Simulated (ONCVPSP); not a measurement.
# An ONCV potential for lutetium, from input to tests

Do these settings give a usable potential? It is generated, then checked for transferability, scattering, ghosts and hardness.

Method: ONCVPSP 4.0.1, LDA (Perdew-Wang 92), scalar-relativistic.

**1. Settings**

The settings as typed:

- element: lutetium (Lu, Z = 71)
- type: optimised norm-conserving Vanderbilt (ONCV)
- frozen core: [Kr] 4d10
- valence charge: 25
- reference configuration: 4f14 5s2 5p6 5d1 6s2
- partial waves: 5s+6s: rc 1.55 bohr, ncon 4, nbas 9, qcut 6.7 1/bohr, 2 projectors; 5p: rc 1.95 bohr, ncon 3, nbas 7, qcut 6.2 1/bohr, 2 projectors, debl 1.2 Ha; 5d: rc 2.05 bohr, ncon 4, nbas 7, qcut 4.3 1/bohr, 3 projectors, debl 0.7 Ha; 4f: rc 1.15 bohr, ncon 4, nbas 8, qcut 15.8 1/bohr, 2 projectors, debl 2.2 Ha
- local potential: polynomial inside 1.10 bohr (lpopt 5, dvloc0 0 Ha)
- core correction: not asked for

The nodes and maxima of the atom's own shells, from an earlier all-electron run, set the scale for the radii.

All-electron outer shells of the reference configuration (LDA (PZ), scalar-relativistic, ld1.x):

```csv
shell,level (eV),outermost node (bohr),outermost maximum (bohr)
4d,-191.71,0.23,0.48
5s,-61.19,0.57,1.04
5p,-31.78,0.61,1.19
4f,-9.81,–,0.47
6s,-4.81,1.41,3.00
5d,-1.92,0.68,1.84
6p,-1.40,1.73,4.32
```

**2. The generation run**

Contents of Lu.dat:

```
# ATOM AND REFERENCE CONFIGURATION
# atsym  z   nc   nv     iexc    psfile
  Lu 71.00    9    5  -001012      upf
#
#   n    l    f
    1    0    2.00
    2    0    2.00
    2    1    6.00
    3    0    2.00
    3    1    6.00
    3    2   10.00
    4    0    2.00
    4    1    6.00
    4    2   10.00
    4    3   14.00
    5    0    2.00
    5    1    6.00
    5    2    1.00
    6    0    2.00
#
# PSEUDOPOTENTIAL AND OPTIMIZATION
# lmax
    3
#
#   l,   rc,      ep,       ncon, nbas, qcut
    0    1.55    0.00    4    9    6.70
    1    1.95    0.00    3    7    6.20
    2    2.05    0.00    4    7    4.30
    3    1.15    0.00    4    8   15.80
#
# LOCAL POTENTIAL
# lloc, lpopt,  rc(5),   dvloc0
    4    5    1.10    0.00
#
# VANDERBILT-KLEINMAN-BYLANDER PROJECTORs
# l, nproj, debl
    0    2    2.70
    1    2    1.20
    2    3    0.70
    3    2    2.20
#
# MODEL CORE CHARGE
# icmod, fcfact, rcfact
    0    0.00    0.00
#
# LOG DERIVATIVE ANALYSIS
# epsh1, epsh2, depsh
   -4.00    5.00    0.02
#
# OUTPUT GRID
# rlmax, drl
    6.00    0.01
#
# TEST CONFIGURATIONS
# ncnf
    4
# nvcnf
#   n    l    f
    5
    4    3   14.00
    5    0    2.00
    5    1    6.00
    5    2    1.00
    6    0    1.00
#
    5
    4    3   14.00
    5    0    2.00
    5    1    6.00
    5    2    1.00
    6    0    0.00
#
    5
    4    3   14.00
    5    0    2.00
    5    1    6.00
    5    2    0.00
    6    0    0.00
#
    5
    4    3   14.00
    5    0    2.00
    5    1    6.00
    5    2    0.00
    6    0    2.00
#
```

Command:

```
oncvpsp.x < Lu.dat > Lu.out
```

What the program wrote to Lu.out (without the consistency checks and plot data):

```text
ONCVPSP  (Optimized Norm-Conservinng Vanderbilt PSeudopotential)
scalar-relativistic version 4.0.1

#   n    l    f        energy (Ha)
    1    0    2.00    -2.3222440E+03
    2    0    2.00    -3.9534229E+02
    2    1    6.00    -3.4792501E+02
    3    0    2.00    -8.9572472E+01
    3    1    6.00    -7.5345648E+01
    3    2   10.00    -5.8237696E+01
    4    0    2.00    -1.7807211E+01
    4    1    6.00    -1.3136714E+01
    4    2   10.00    -7.0452160E+00
    4    3   14.00    -3.6053176E-01
    5    0    2.00    -2.2489255E+00
    5    1    6.00    -1.1681500E+00
    5    2    1.00    -7.0436066E-02
    6    0    2.00    -1.7645374E-01

Reference configufation results
  iterations    35
  all-electron total energy (Ha)   -1.45545224D+04

Begin loop to  construct optimized pseudo wave functions
and semi-local pseudopoentials for all angular momenta

Calculating optimized projector #   1

 for l=   0

    Fraction of norm inside rc  0.843450
    Optimizing pswf for qcut=   6.71 a_B^-1,  ecut=  22.49 Ha
    Residual kinetic energy error=  1.02D-04 Ha

    Energy error per electron        Cutoff
         Ha          eV             Ha
         0.01000     0.27211       15.04
         0.00100     0.02721       18.82
         0.00010     0.00272       23.62
         0.00001     0.00027       92.25

Calculating optimized projector #   2

 for l=   0

    Fraction of norm inside rc  0.037969
    Optimizing pswf for qcut=   6.71 a_B^-1,  ecut=  22.49 Ha
    Residual kinetic energy error=  2.75D-05 Ha

    Energy error per electron        Cutoff
         Ha          eV             Ha
         0.01000     0.27211       11.17
         0.00100     0.02721       16.61
         0.00010     0.00272       20.45
         0.00001     0.00027       30.03

   Wellstate for l =  1  n =  6
     eigenvalue =   0.0319
     asymptotic potential =   0.5318
     half-point radius =  6.6238

Calculating optimized projector #   1

 for l=   1

    Fraction of norm inside rc  0.868636
    Optimizing pswf for qcut=   6.20 a_B^-1,  ecut=  19.23 Ha
    Residual kinetic energy error=  1.60D-06 Ha

    Energy error per electron        Cutoff
         Ha          eV             Ha
         0.01000     0.27211        7.16
         0.00100     0.02721        9.18
         0.00010     0.00272       11.02
         0.00001     0.00027       15.61

Calculating optimized projector #   2

 for l=   1

    Fraction of norm inside rc  0.051420
    Optimizing pswf for qcut=   6.20 a_B^-1,  ecut=  19.23 Ha
    Residual kinetic energy error=  1.46D-06 Ha

    Energy error per electron        Cutoff
         Ha          eV             Ha
         0.01000     0.27211        5.42
         0.00100     0.02721        7.68
         0.00010     0.00272        9.63
         0.00001     0.00027       16.04

   Wellstate for l =  2  n =  6
     eigenvalue =   0.6296
     asymptotic potential =   1.1296
     half-point radius =  4.6454

   Wellstate for l =  2  n =  7
     eigenvalue =   1.3296
     asymptotic potential =   1.8296
     half-point radius =  5.1562

Calculating optimized projector #   1

 for l=   2

    Fraction of norm inside rc  0.343948
    Optimizing pswf for qcut=   4.29 a_B^-1,  ecut=   9.20 Ha
    Residual kinetic energy error=  2.07D-03 Ha

    Energy error per electron        Cutoff
         Ha          eV             Ha
         0.01000     0.27211        7.19
         0.00100     0.02721       10.56
         0.00010     0.00272       33.50
         0.00001     0.00027       40.92

Calculating optimized projector #   2

 for l=   2

    Fraction of norm inside rc  0.213056
    Optimizing pswf for qcut=   4.29 a_B^-1,  ecut=   9.20 Ha
    Residual kinetic energy error=  3.48D-03 Ha

    Energy error per electron        Cutoff
         Ha          eV             Ha
         0.01000     0.27211        7.94
         0.00100     0.02721       10.81
         0.00010     0.00272       20.91
         0.00001     0.00027       51.23

Calculating optimized projector #   3

 for l=   2

    Fraction of norm inside rc  0.114103
    Optimizing pswf for qcut=   4.29 a_B^-1,  ecut=   9.20 Ha
    Residual kinetic energy error=  4.95D-03 Ha

    Energy error per electron        Cutoff
         Ha          eV             Ha
         0.01000     0.27211        8.26
         0.00100     0.02721       11.06
         0.00010     0.00272       19.61
         0.00001     0.00027       37.31

   Wellstate for l =  3  n =  6
     eigenvalue =   1.8395
     asymptotic potential =   2.3395
     half-point radius =  3.9996

Calculating optimized projector #   1

 for l=   3

    Fraction of norm inside rc  0.872410
    Optimizing pswf for qcut=  15.80 a_B^-1,  ecut= 124.86 Ha
    Residual kinetic energy error=  6.36D-06 Ha

    Energy error per electron        Cutoff
         Ha          eV             Ha
         0.01000     0.27211       91.97
         0.00100     0.02721      104.13
         0.00010     0.00272      113.52
         0.00001     0.00027      122.19

Calculating optimized projector #   2

 for l=   3

    Fraction of norm inside rc  0.035115
    Optimizing pswf for qcut=  15.80 a_B^-1,  ecut= 124.86 Ha
    Residual kinetic energy error=  2.65D-06 Ha

    Energy error per electron        Cutoff
         Ha          eV             Ha
         0.01000     0.27211       81.07
         0.00100     0.02721       97.58
         0.00010     0.00272      109.85
         0.00001     0.00027      119.36

Construct Vanderbilt / Kleinmman-Bylander projectors

B matrix Hermiticity error, ll=   0
   1   2    2.2258E-04

  Orthonormal projector coefficients  1.5127E+01  1.8854E+00

B matrix Hermiticity error, ll=   1
   1   2    1.0174E-04

  Orthonormal projector coefficients  8.6523E+00  8.5929E-01

B matrix Hermiticity error, ll=   2
   1   2    4.6770E-05
   1   3   -8.1169E-05
   2   3    4.1753E-05

  Orthonormal projector coefficients -3.1495E+01  7.8103E+00  2.4420E+00

B matrix Hermiticity error, ll=   3
   1   2   -4.2800E-04

  Orthonormal projector coefficients -2.5604E+01 -8.2529E+00

Pseudoatom total energy -262.940029

Diagnostic tests using Vanderbilt-Kleinman-Bylander pseudopotentials
  1 or more projectors used as specified by nproj input data

   l    rcore       rmatch      e in        delta e   norm test  slope test

   0   1.5550988   1.6023150  -2.2489255  -0.0000058   1.0001637   1.0001700
   0   1.5550988   1.6023150  -0.1764537   0.0000038   1.0000542   1.0000536

   1   1.9520065   2.0112737  -1.1681500   0.0000077   1.0001277   1.0001408
   1   1.9520065   2.0112737   0.0318500   0.0000097   1.0002623   1.0002623

   2   2.0599804   2.1225259  -0.0704361   0.0000028   1.0000415   1.0000788
   2   2.0599804   2.1225259   0.6295639   0.0000056   1.0001547   1.0001547
   2   2.0599804   2.1225259   1.3295639   0.0000084   1.0002288   1.0002288

   3   1.1530787   1.1880887  -0.3605318  -0.0000007   1.0004117   1.0004074
   3   1.1530787   1.1880887   1.8394682   0.0000800   1.0005950   1.0005950

 Testing for bound ghosts
   n   l    E NL Schr. Eq   E Basis Diag.   E Cutoff

   1   0       -2.248931       -2.248923    144.57
   2   0       -0.176450       -0.046631    144.57

   2   1       -1.168142       -1.168141     58.65

       2                       -2.278974     80.94  WARNING - GHOST(-)
   3   2       -0.070433       -0.057230     80.94

   4   3       -0.360532       -0.358835    292.72

 Testing for highly-localized positive-energy ghosts
       l    <radius>/rc     E Basis Diag.   E Cutoff

       0        0.205559        1.995109    144.57  WARNING - GHOST(+)

Test configuration 0

   n   l     f        eae           eps        diff
   1   0  2.0000-2322.24401022
   2   0  2.0000 -395.34228848
   2   1  6.0000 -347.92501309
   3   0  2.0000  -89.57247164
   3   1  6.0000  -75.34564769
   3   2 10.0000  -58.23769575
   4   0  2.0000  -17.80721084
   4   1  6.0000  -13.13671423
   4   2 10.0000   -7.04521596
   4   3 14.0000   -0.36053176   -0.36053249   -7.31D-07
   5   0  2.0000   -2.24892546   -2.24893128   -5.82D-06
   5   1  6.0000   -1.16815000   -1.16814227    7.73D-06
   5   2  1.0000   -0.07043607   -0.07043331    2.76D-06
   6   0  2.0000   -0.17645374   -0.17644998    3.76D-06

    Total energies and differences
      AE_ref= -1.45545224D+04  AE_tst= -1.45545224D+04  dif=  0.00D+00
      PS_ref= -2.62940029D+02  PS_tst= -2.62940029D+02  dif= -1.05D-10
      PSP excitation error=  1.05D-10

Test configuration 1

   n   l     f        eae           eps        diff
   1   0  2.0000-2322.49614261
   2   0  2.0000 -395.59307610
   2   1  6.0000 -348.17588186
   3   0  2.0000  -89.82281285
   3   1  6.0000  -75.59599748
   3   2 10.0000  -58.48803200
   4   0  2.0000  -18.05772098
   4   1  6.0000  -13.38727143
   4   2 10.0000   -7.29579074
   4   3 14.0000   -0.61103807   -0.61156918   -5.31D-04
   5   0  2.0000   -2.49978244   -2.49979959   -1.72D-05
   5   1  6.0000   -1.41861509   -1.41857881    3.63D-05
   5   2  1.0000   -0.29946082   -0.29942341    3.74D-05
   6   0  1.0000   -0.38539707   -0.38538959    7.48D-06

    Total energies and differences
      AE_ref= -1.45545224D+04  AE_tst= -1.45542440D+04  dif=  2.78D-01
      PS_ref= -2.62940029D+02  PS_tst= -2.62661582D+02  dif=  2.78D-01
      PSP excitation error= -6.50D-05

Test configuration 2

   n   l     f        eae           eps        diff
   1   0  2.0000-2322.79349022
   2   0  2.0000 -395.88840786
   2   1  6.0000 -348.47135001
   3   0  2.0000  -90.11703373
   3   1  6.0000  -75.89023649
   3   2 10.0000  -58.78231465
   4   0  2.0000  -18.35232717
   4   1  6.0000  -13.68200396
   4   2 10.0000   -7.59062942
   4   3 14.0000   -0.90571915   -0.90691748   -1.20D-03
   5   0  2.0000   -2.79517797   -2.79513079    4.72D-05
   5   1  6.0000   -1.71226455   -1.71213811    1.26D-04
   5   2  1.0000   -0.56362515   -0.56353941    8.57D-05

    Total energies and differences
      AE_ref= -1.45545224D+04  AE_tst= -1.45537455D+04  dif=  7.77D-01
      PS_ref= -2.62940029D+02  PS_tst= -2.62162911D+02  dif=  7.77D-01
      PSP excitation error= -2.05D-04

Test configuration 3

psatom: WARNING lschvkbb convergence error n,l,iter=   3   2   3
ea(ii),et,emin,emax -7.043331E-02 -7.747664E-02 -7.747664E-02 -7.747664E-02
run_config: WARNING for fully non-local PS atom, stg. 1
 WARNING no output for configuration 4

Test configuration 4

   n   l     f        eae           eps        diff
   1   0  2.0000-2322.57163010
   2   0  2.0000 -395.67184882
   2   1  6.0000 -348.25457022
   3   0  2.0000  -89.89976541
   3   1  6.0000  -75.67296779
   3   2 10.0000  -58.56545020
   4   0  2.0000  -18.13536716
   4   1  6.0000  -13.46522480
   4   2 10.0000   -7.37430387
   4   3 14.0000   -0.68977542   -0.68819730    1.58D-03
   5   0  2.0000   -2.58034673   -2.57980427    5.42D-04
   5   1  6.0000   -1.49393950   -1.49367124    2.68D-04
   6   0  2.0000   -0.41482315   -0.41481336    9.79D-06

    Total energies and differences
      AE_ref= -1.45545224D+04  AE_tst= -1.45543207D+04  dif=  2.02D-01
      PS_ref= -2.62940029D+02  PS_tst= -2.62738321D+02  dif=  2.02D-01
      PSP excitation error= -3.53D-05
```

Wall time 4.5 s (1 thread, shared host).

Partial waves on a coarse radial grid (AE all-electron, PS pseudo):

| r (bohr) | 5p AE | 5p PS |
| --- | --- | --- |
| 0.103 | 0.1494 | 0.0183 |
| 0.205 | 0.1949 | 0.0707 |
| 0.308 | -0.3172 | 0.1537 |
| 0.410 | -0.4905 | 0.2588 |
| 0.513 | -0.3090 | 0.3791 |
| 0.615 | 0.0176 | 0.5029 |
| 0.718 | 0.3491 | 0.6231 |
| 0.820 | 0.6143 | 0.7290 |
| 0.923 | 0.8018 | 0.8160 |
| 1.025 | 0.9136 | 0.8779 |
| 1.128 | 0.9655 | 0.9137 |
| 1.230 | 0.9717 | 0.9232 |
| 1.332 | 0.9462 | 0.9092 |
| 1.435 | 0.8990 | 0.8752 |
| 1.538 | 0.8388 | 0.8259 |
| 1.640 | 0.7725 | 0.7668 |
| 1.743 | 0.7032 | 0.7014 |
| 1.845 | 0.6352 | 0.6349 |
| 1.948 | 0.5692 | 0.5691 |
| 2.050 | 0.5077 | 0.5076 |
| 2.153 | 0.4502 | 0.4502 |
| 2.255 | 0.3982 | 0.3981 |
| 2.358 | 0.3506 | 0.3505 |
| 2.460 | 0.3082 | 0.3081 |
| 2.562 | 0.2703 | 0.2702 |
| 2.665 | 0.2362 | 0.2362 |

**3. The configuration tests of the same run**

1 test gave no usable energy difference (4f14 5s2 5p6 5d0 6s0).

The tests as a table, with energies relative to 4f14 5s2 5p6 5d1 6s2.

| valence configuration | charge | ΔE all-electron (eV) | error AE − PS (meV) |
| --- | --- | --- | --- |
| 4f14 5s2 5p6 5d1 6s1 | +1 | 7.575 | -1.8 |
| 4f14 5s2 5p6 5d1 6s0 | +2 | 21.141 | -5.6 |
| 4f14 5s2 5p6 5d0 6s2 | +1 | 5.488 | -1.0 |

**4. Logarithmic derivatives**

Taken from the files of the generation run. The phase is arctan(r·R′/R) of the radial function R, unwrapped, with energies in Ha. A pole is an energy at which the radial function vanishes at the test radius. The pseudo phase is shifted by a multiple of π to meet the all-electron one at the reference energy. Levels narrower than the energy grid can be missing from the poles. The last column is the largest difference on the grid between −0.5 and +0.5 Ha.

| channel | radius (bohr) | reference (Ha) | poles AE | poles PS | window around the reference with phases within 0.05 rad (Ha) | largest difference near zero (rad) |
| --- | --- | --- | --- | --- | --- | --- |
| s | 1.57 | -0.18 | -1.12 | -1.12, 2.00 | below 1.9 | 0.000 |
| p | 1.98 | -1.17 | -0.62 | -0.62 | below 4.9 | 0.000 |
| d | 2.08 | -0.07 | 1.09 | -2.28, 1.09 | above -2.3 | 0.000 |
| f | 1.17 | -0.36 | 0.36 | 0.36 | the whole range | 0.000 |

Phases (rad) along the scan:

| E (Ha) | d AE | d PS | s AE | s PS |
| --- | --- | --- | --- | --- |
| -3.98 | 1.357 | 4.499 | 0.882 | 0.882 |
| -3.50 | 1.338 | 4.480 | 0.481 | 0.481 |
| -3.02 | 1.313 | 4.455 | -0.393 | -0.393 |
| -2.54 | 1.279 | 4.420 | -1.071 | -1.071 |
| -2.06 | 1.227 | 1.228 | -1.350 | -1.350 |
| -1.58 | 1.142 | 1.142 | -1.488 | -1.488 |
| -1.10 | 0.966 | 0.966 | -1.573 | -1.573 |
| -0.62 | 0.448 | 0.448 | -1.637 | -1.637 |
| -0.14 | -0.758 | -0.758 | -1.692 | -1.692 |
| 0.34 | -1.306 | -1.306 | -1.746 | -1.746 |
| 0.82 | -1.502 | -1.502 | -1.805 | -1.805 |
| 1.30 | -1.616 | -1.616 | -1.878 | -1.879 |
| 1.78 | -1.715 | -1.715 | -1.978 | -1.993 |
| 2.26 | -1.842 | -1.842 | -2.137 | -5.246 |
| 2.74 | -2.094 | -2.094 | -2.420 | -5.528 |
| 3.22 | -2.909 | -2.908 | -2.946 | -6.035 |
| 3.70 | -4.025 | -4.024 | -3.600 | -6.697 |
| 4.18 | -4.372 | -4.371 | -4.024 | -7.142 |
| 4.66 | -4.506 | -4.506 | -4.247 | -7.376 |

**5. Convergence and ghost test**

From the same output: the cutoffs (Ha) at which the residual kinetic energy of the hardest occupied pseudo-wave falls to 1 and 0.1 mHa per electron are 104 Ha and 114 Ha.

The program's own ghost test: GHOST(-) flagged for d at -62.0 eV; GHOST(+) flagged for s at 54.3 eV.

Cutoff (Ha) at which the first wave of each channel reaches a given error (Ha per electron):

| error | s | p | d | f |
| --- | --- | --- | --- | --- |
| 1.0e-02 | 15.0 | 7.2 | 7.2 | 92.0 |
| 3.2e-03 | 17.1 | 8.3 | 8.7 | 98.7 |
| 1.0e-03 | 18.8 | 9.2 | 10.6 | 104.1 |
| 3.2e-04 | 20.5 | 10.1 | 19.5 | 109.0 |
| 1.0e-04 | 23.6 | 11.0 | 33.5 | 113.5 |
| 3.2e-05 | 55.5 | 12.0 | 37.8 | 117.3 |
| 1.0e-05 | 92.2 | 15.6 | 40.9 | 122.2 |

**6. What came out**

| quantity | value |
| --- | --- |
| cutoffs for 1 and 0.1 mHa per electron, occupied waves | 104 Ha and 114 Ha |
| bound ghosts | d at -62.01 eV |
| GHOST(+) flags | s at 54 eV |
| largest test error (AE − PS) | -5.6 meV, for 4f14 5s2 5p6 5d1 6s0 (1 test unsolved) |
| largest phase difference near zero energy, channels read | 0.000 rad |

**Reading.** A bound ghost (d) makes it unfit for use: electrons can fall into a state that the atom doesn't have. By total energies transferability is good where solved: the largest error is 5.6 meV on 21.1 eV, for 4f14 5s2 5p6 5d1 6s0. Atomic tests can pass in spite of a ghost, since they solve only for the levels asked. Of the tests 1 gave no usable energy difference, which is a warning in itself. It counts as very hard, with 104 Ha needed at the looser tolerance. At the looser tolerance the 4f wave is the slowest; 5s needs 19 Ha. Near zero energy the phases of the channels with partial waves agree within 0.001 rad. The program also flags highly localised states, GHOST(+) (s). All of this concerns the isolated atom, not yet a solid.
